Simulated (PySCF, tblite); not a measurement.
# C₃H₁₀AlNS: dynamics, then NMR shifts on frames

Aim: move C₃H₁₀AlNS (`[H]/N=[CH]\[AlH2-][S+](C)C`) away from its starting geometry and see how NMR shifts follow the geometry.

Computed with tblite 0.8.0 and PySCF 2.14.0, with density-fitted response routines of our own, on a single molecule in the gas phase. Atoms count from 0, in the outputs and in this text.

## 1. Starting geometry

16 atoms, charge 0, multiplicity 1; geometry from: GFN2-xTB.

Bonds of the start (Å): C0–S1 1.82, S1–C2 1.81, S1–Al3 2.49, Al3–C4 2.02, C4–N5 1.28, C0–H6 1.09, C0–H7 1.09, C0–H8 1.09, C2–H9 1.09, C2–H10 1.09, C2–H11 1.09, Al3–H12 1.57, Al3–H13 1.56, C4–H14 1.10, N5–H15 1.03.

## 2. Dynamics with GFN2-xTB

Job settings and geometry (Å):

```
{"job": {"kind": "md", "xc": "GFN2-xTB", "basis": "xTB", "temperature": 600, "steps": 2000, "every": 50, "frames": 5}, "charge": 0, "multiplicity": 1}
C     -0.802348     1.642928    -0.000524
S     -1.196618     0.232791    -1.074720
C     -1.808103    -0.946415     0.156223
Al     1.057214    -0.834093    -1.024514
C      1.699487    -0.532620     0.871750
N      2.567074     0.402283     0.948731
H     -1.716277     1.985896     0.474818
H     -0.061101     1.360571     0.743959
H     -0.404439     2.423996    -0.640714
H     -2.555946    -0.458408     0.773743
H     -0.981427    -1.319350     0.765257
H     -2.258265    -1.767661    -0.393182
H      1.691994     0.193102    -2.020122
H      0.481358    -2.215633    -1.473963
H      1.573791    -1.050291     1.832454
H      2.706008     0.891847     0.049394
```

With the program's defaults for keys left out, this is: GFN2-xTB Langevin dynamics, gas phase.

Started as:

```sh
$ OMP_NUM_THREADS=1 python probes_run.py task.json out
```

This one command runs all jobs of the session in turn.

What it wrote:

```text
t/fs     T/K      E/eV
    0.0   487.9   -508.96972
   25.0   311.1   -508.44808
   50.0   375.6   -508.37272
   75.0   355.9   -508.34832
  100.0   375.8   -508.42236
  125.0   395.3   -508.20901
  150.0   562.7   -508.37523
  175.0   528.7   -508.32341
  200.0   555.1   -507.96615
  225.0   543.1   -508.03545
  250.0   609.9   -507.95715
  275.0   432.9   -507.82765
  300.0   473.3   -508.18522
  325.0   570.0   -507.99175
  350.0   671.9   -507.91995
  375.0   711.7   -508.00248
  400.0   623.4   -507.93223
  425.0   531.9   -508.06623
  450.0   390.0   -507.85292
  475.0   573.3   -508.05534
  500.0   490.3   -507.93995
  525.0   498.8   -507.80683
  550.0   577.2   -507.84994
  575.0   529.1   -507.78905
  600.0   547.4   -507.61469
  625.0   543.1   -507.60527
  650.0   550.9   -507.55169
  675.0   701.5   -507.98928
  700.0   676.4   -507.95332
  725.0   678.1   -507.44101
  750.0   840.2   -507.90385
  775.0   794.6   -507.95943
  800.0   922.3   -507.81952
  825.0   977.1   -508.01538
  850.0   698.3   -507.51535
  875.0   709.3   -507.93128
  900.0   843.7   -507.80864
  925.0   726.3   -507.99927
  950.0   585.1   -508.06732
  975.0   318.9   -507.79882
 1000.0   464.2   -508.10070
```

Distance from the start (root mean square after alignment): 0 fs 0.00 Å, 200 fs 0.86 Å, 400 fs 1.16 Å, 600 fs 1.39 Å, 800 fs 1.16 Å, 1000 fs 1.32 Å.

Positions (Å) and forces (eV/Å) at 1000 fs:

```xyz
16

C     0.902    1.679    1.336   -2.078    0.243    2.013
S    -0.918    1.342    0.863    0.276    0.130    0.662
C    -1.547    0.480    2.367    0.783    1.768    1.409
Al   -1.404   -0.775   -0.318   -1.788    0.623   -0.518
C    -1.006   -2.439    0.624   -1.008   -1.309    1.229
N     0.195   -2.870    0.643    0.230    0.456   -0.079
H     1.440    1.407    0.508    1.300   -0.450   -1.805
H     1.061    2.738    1.623   -0.349   -0.783   -0.234
H     1.088    0.994    2.172    0.191    0.390   -0.252
H    -2.563    0.790    2.694    0.730   -0.088   -0.651
H    -0.818    0.813    3.161   -0.881   -0.278   -0.489
H    -1.464   -0.578    2.304   -0.142   -0.923   -0.314
H    -0.568   -0.347   -1.443    1.167    0.202   -0.896
H    -2.941   -0.315   -0.647    0.460   -0.221    0.537
H    -1.789   -3.192    1.063    1.148    0.789   -0.633
H     0.834   -2.125    0.287   -0.037   -0.549    0.020
```

## 3. Shielding tensors: 250 fs, PBE0/pcSseg-1

Job settings and geometry (Å):

```
{"job": {"kind": "nmr", "xc": "PBE0", "basis": "pcSseg-1", "pop": false}, "charge": 0, "multiplicity": 1}
C     -1.216700     1.371900    -0.644500
S     -1.744100    -0.401500    -0.605000
C     -2.234200    -0.250800     1.070900
Al     0.109100    -1.648600    -0.375100
C      1.156100    -0.436100     0.984300
N      2.396400    -0.579700     1.305600
H     -1.150100     1.781000    -1.674900
H     -1.940600     1.983100    -0.219900
H     -0.252400     1.437200    -0.206600
H     -1.379900     0.139400     1.635300
H     -2.549000    -1.145400     1.544300
H     -3.070400     0.346600     0.971700
H      0.440900    -1.713500    -1.934000
H     -0.753800    -2.777200     0.457800
H      0.599800     0.017400     1.956900
H      2.954900    -0.989200     0.505700
```

With the program's defaults for keys left out, this is: GIAO PBE0/pcSseg-1 NMR shielding, non-relativistic, gas phase.

What it wrote:

```text
coarse grid: 13768 points
cycle   1  E = -815.0378577228  dE =  3.589e-01  |g| = 3.881e-01  |ddm| = 3.467e+00
cycle   2  E = -815.0089190525  dE =  2.894e-02  |g| = 5.435e-01  |ddm| = 8.690e-01
cycle   3  E = -815.0742288790  dE = -6.531e-02  |g| = 1.252e-01  |ddm| = 5.073e-01
cycle   4  E = -815.0775426872  dE = -3.314e-03  |g| = 4.135e-02  |ddm| = 1.085e-01
cycle   5  E = -815.0779531439  dE = -4.105e-04  |g| = 7.450e-03  |ddm| = 4.043e-02
cycle   6  E = -815.0779701798  dE = -1.704e-05  |g| = 1.677e-03  |ddm| = 1.253e-02
cycle   7  E = -815.0779708747  dE = -6.949e-07  |g| = 5.565e-04  |ddm| = 2.425e-03
final grid: 121976 points
cycle   8  E = -815.1145494247  dE = -3.945e-05  |g| = 9.106e-03  |ddm| = 3.171e-02
cycle   9  E = -815.1145375958  dE =  1.183e-05  |g| = 1.151e-02  |ddm| = 1.708e-02
cycle  10  E = -815.1145684916  dE = -3.090e-05  |g| = 1.673e-03  |ddm| = 1.011e-02
cycle  11  E = -815.1145690988  dE = -6.072e-07  |g| = 4.919e-04  |ddm| = 1.397e-03
cycle  12  E = -815.1145691552  dE = -5.644e-08  |g| = 8.201e-05  |ddm| = 4.777e-04
cycle  13  E = -815.1145691570  dE = -1.816e-09  |g| = 2.816e-05  |ddm| = 1.286e-04
cycle  14  E = -815.1145691572  dE = -1.960e-10  |g| = 6.787e-06  |ddm| = 3.363e-05
converged SCF energy = -815.1145691572

GIAO shielding tensors (ppm)
atom      isotropic    diamagn.    paramagn.     s11        s22        s33       span
  0 C      155.472     252.860     -97.388    125.289    146.083    195.044     69.755
  1 S      590.835    1059.277    -468.442    489.243    523.229    760.034    270.791
  2 C      165.508     253.467     -87.959    133.696    174.026    188.800     55.104
  3 Al     457.532     795.944    -338.412    418.515    454.466    499.614     81.099
  4 C      -40.103     252.705    -292.807   -202.425    -27.354    109.470    311.895
  5 N     -244.794     318.098    -562.891   -775.172   -157.482    198.273    973.445
  6 H       28.859      29.928      -1.068     24.326     25.378     36.874     12.548
  7 H       30.869      32.498      -1.629     26.179     28.635     37.794     11.615
  8 H       29.183      32.866      -3.683     24.245     27.871     35.433     11.187
  9 H       27.708      31.449      -3.741     22.234     26.125     34.766     12.532
 10 H       30.186      30.813      -0.627     25.444     26.980     38.135     12.692
 11 H       30.561      31.815      -1.254     24.147     28.719     38.815     14.668
 12 H       27.284      29.497      -2.213     23.999     25.724     32.130      8.131
 13 H       27.048      29.373      -2.325     23.661     26.207     31.275      7.613
 14 H       20.274      28.296      -8.023     15.580     18.779     26.461     10.881
 15 H       17.653      30.799     -13.146      2.709     24.644     25.608     22.898
```

Wall time 17 s (1 thread of Arm Neoverse V1, shared host); peak memory 0.84 GiB.

Shifts follow as δ = σ(reference) − σ, with reference shieldings (ppm) from runs at the same level and on the same kind of geometry: 1H TMS 31.72, 13C TMS 186.9, 15N NH3 267.7, 33S CS2 504, 27Al AlH4- 490.0. The references are single molecules in the gas phase, so shifts against H2O, NH3, PH3, H3PO4 or CFCl3 are not on the usual liquid scales and can be off by tens of ppm. Shifts against hydride references such as AlH4− lie on their own scale. Each atom is listed at this fixed geometry, with no averaging over motion; a spectrum would average atoms that exchange fast.

```tsv
atoms	environment	σ (ppm)	δ (ppm)
C4	carbon bonded to Al, N, H	-40.1	227.0
C0	carbon bonded to S, 3 H	155.5	31.5
C2	carbon bonded to S, 3 H	165.5	21.4
H15	hydrogen on a nitrogen bonded to C	17.65	14.06
H14	hydrogen on a carbon bonded to Al, N	20.27	11.44
H13	hydrogen on an aluminium bonded to C, S	27.05	4.67
H12	hydrogen on an aluminium bonded to C, S	27.28	4.43
H9	hydrogen on a carbon bonded to S	27.71	4.01
H6	hydrogen on a carbon bonded to S	28.86	2.86
H8	hydrogen on a carbon bonded to S	29.18	2.53
H10	hydrogen on a carbon bonded to S	30.19	1.53
H11	hydrogen on a carbon bonded to S	30.56	1.16
H7	hydrogen on a carbon bonded to S	30.87	0.85
S1	sulfur bonded to 2 C, Al	591	-87
Al3	aluminium bonded to C, S, 2 H	457.5	32.4
N5	nitrogen bonded to C, H	-244.8	512.5
```

## 4. NMR shieldings: 425 fs, PBE0/pcSseg-1

Job settings and geometry (Å):

```
{"job": {"kind": "nmr", "xc": "PBE0", "basis": "pcSseg-1", "pop": false}, "charge": 0, "multiplicity": 1}
C     -1.621100     1.266000    -0.311500
S     -2.539700    -0.311600    -0.047200
C     -3.397700    -0.081500     1.583500
Al    -0.588400    -1.667000     0.502800
C      1.009900    -1.243000     1.555400
N      2.078600    -1.537800     1.045800
H     -1.721000     1.655800    -1.375100
H     -2.049100     2.081500     0.283200
H     -0.514000     1.213300    -0.195600
H     -3.300500    -0.914700     2.239800
H     -4.478900     0.004800     1.243200
H     -3.172800     0.868200     2.087400
H     -0.355100    -1.582200    -1.231500
H     -1.538500    -2.804600     1.172900
H      1.077000    -1.287100     2.636700
H      2.058200    -1.614500    -0.028500
```

Level: GIAO PBE0/pcSseg-1 NMR shielding, non-relativistic, gas phase.

What it wrote:

```text
coarse grid: 13768 points
cycle   1  E = -815.0436389465  dE =  2.219e-01  |g| = 3.704e-01  |ddm| = 3.452e+00
cycle   2  E = -815.0298072300  dE =  1.383e-02  |g| = 4.637e-01  |ddm| = 9.379e-01
cycle   3  E = -815.0791707218  dE = -4.936e-02  |g| = 1.039e-01  |ddm| = 5.543e-01
cycle   4  E = -815.0813954453  dE = -2.225e-03  |g| = 3.784e-02  |ddm| = 9.451e-02
cycle   5  E = -815.0817177019  dE = -3.223e-04  |g| = 7.772e-03  |ddm| = 3.462e-02
cycle   6  E = -815.0817362654  dE = -1.856e-05  |g| = 1.495e-03  |ddm| = 1.270e-02
cycle   7  E = -815.0817368263  dE = -5.609e-07  |g| = 4.623e-04  |ddm| = 2.211e-03
final grid: 121976 points
cycle   8  E = -815.1164818690  dE = -1.781e-05  |g| = 8.289e-03  |ddm| = 2.088e-02
cycle   9  E = -815.1164706098  dE =  1.126e-05  |g| = 1.069e-02  |ddm| = 1.662e-02
cycle  10  E = -815.1164988470  dE = -2.824e-05  |g| = 9.233e-04  |ddm| = 9.829e-03
cycle  11  E = -815.1164990266  dE = -1.796e-07  |g| = 3.327e-04  |ddm| = 8.874e-04
cycle  12  E = -815.1164990505  dE = -2.393e-08  |g| = 5.587e-05  |ddm| = 2.856e-04
cycle  13  E = -815.1164990513  dE = -8.044e-10  |g| = 1.865e-05  |ddm| = 8.960e-05
converged SCF energy = -815.1164990513

GIAO shielding tensors (ppm)
atom      isotropic    diamagn.    paramagn.     s11        s22        s33       span
  0 C      155.465     252.072     -96.608    129.489    145.887    191.018     61.529
  1 S      587.477    1058.968    -471.490    402.845    638.904    720.683    317.837
  2 C      155.895     247.112     -91.217    117.973    157.037    192.676     74.703
  3 Al     446.431     795.952    -349.522    384.923    460.352    494.017    109.094
  4 C      -12.087     251.932    -264.019   -155.816    -15.669    135.223    291.039
  5 N     -207.202     323.330    -530.531   -697.039   -128.779    204.213    901.251
  6 H       28.052      29.123      -1.071     23.521     24.803     35.833     12.312
  7 H       29.523      30.841      -1.318     24.633     27.531     36.406     11.773
  8 H       28.319      32.672      -4.353     23.269     27.174     34.516     11.247
  9 H       29.514      29.324       0.190     24.828     27.348     36.365     11.537
 10 H       27.489      25.048       2.442     21.521     25.570     35.378     13.857
 11 H       29.534      29.249       0.285     25.214     27.599     35.789     10.576
 12 H       26.124      29.576      -3.452     22.816     25.543     30.013      7.197
 13 H       26.948      29.579      -2.631     23.624     26.309     30.912      7.288
 14 H       22.043      28.770      -6.727     16.923     22.186     27.020     10.097
 15 H       18.097      33.187     -15.089      5.118     23.541     25.633     20.514
```

Wall time 16 s (1 thread of Arm Neoverse V1, shared host); peak memory 0.82 GiB.

Key values: δ C4 199.0, C0 31.5, C2 31.0, S1 -84, H15 13.62, H14 9.67 ppm.

[end of part 1 of 2]
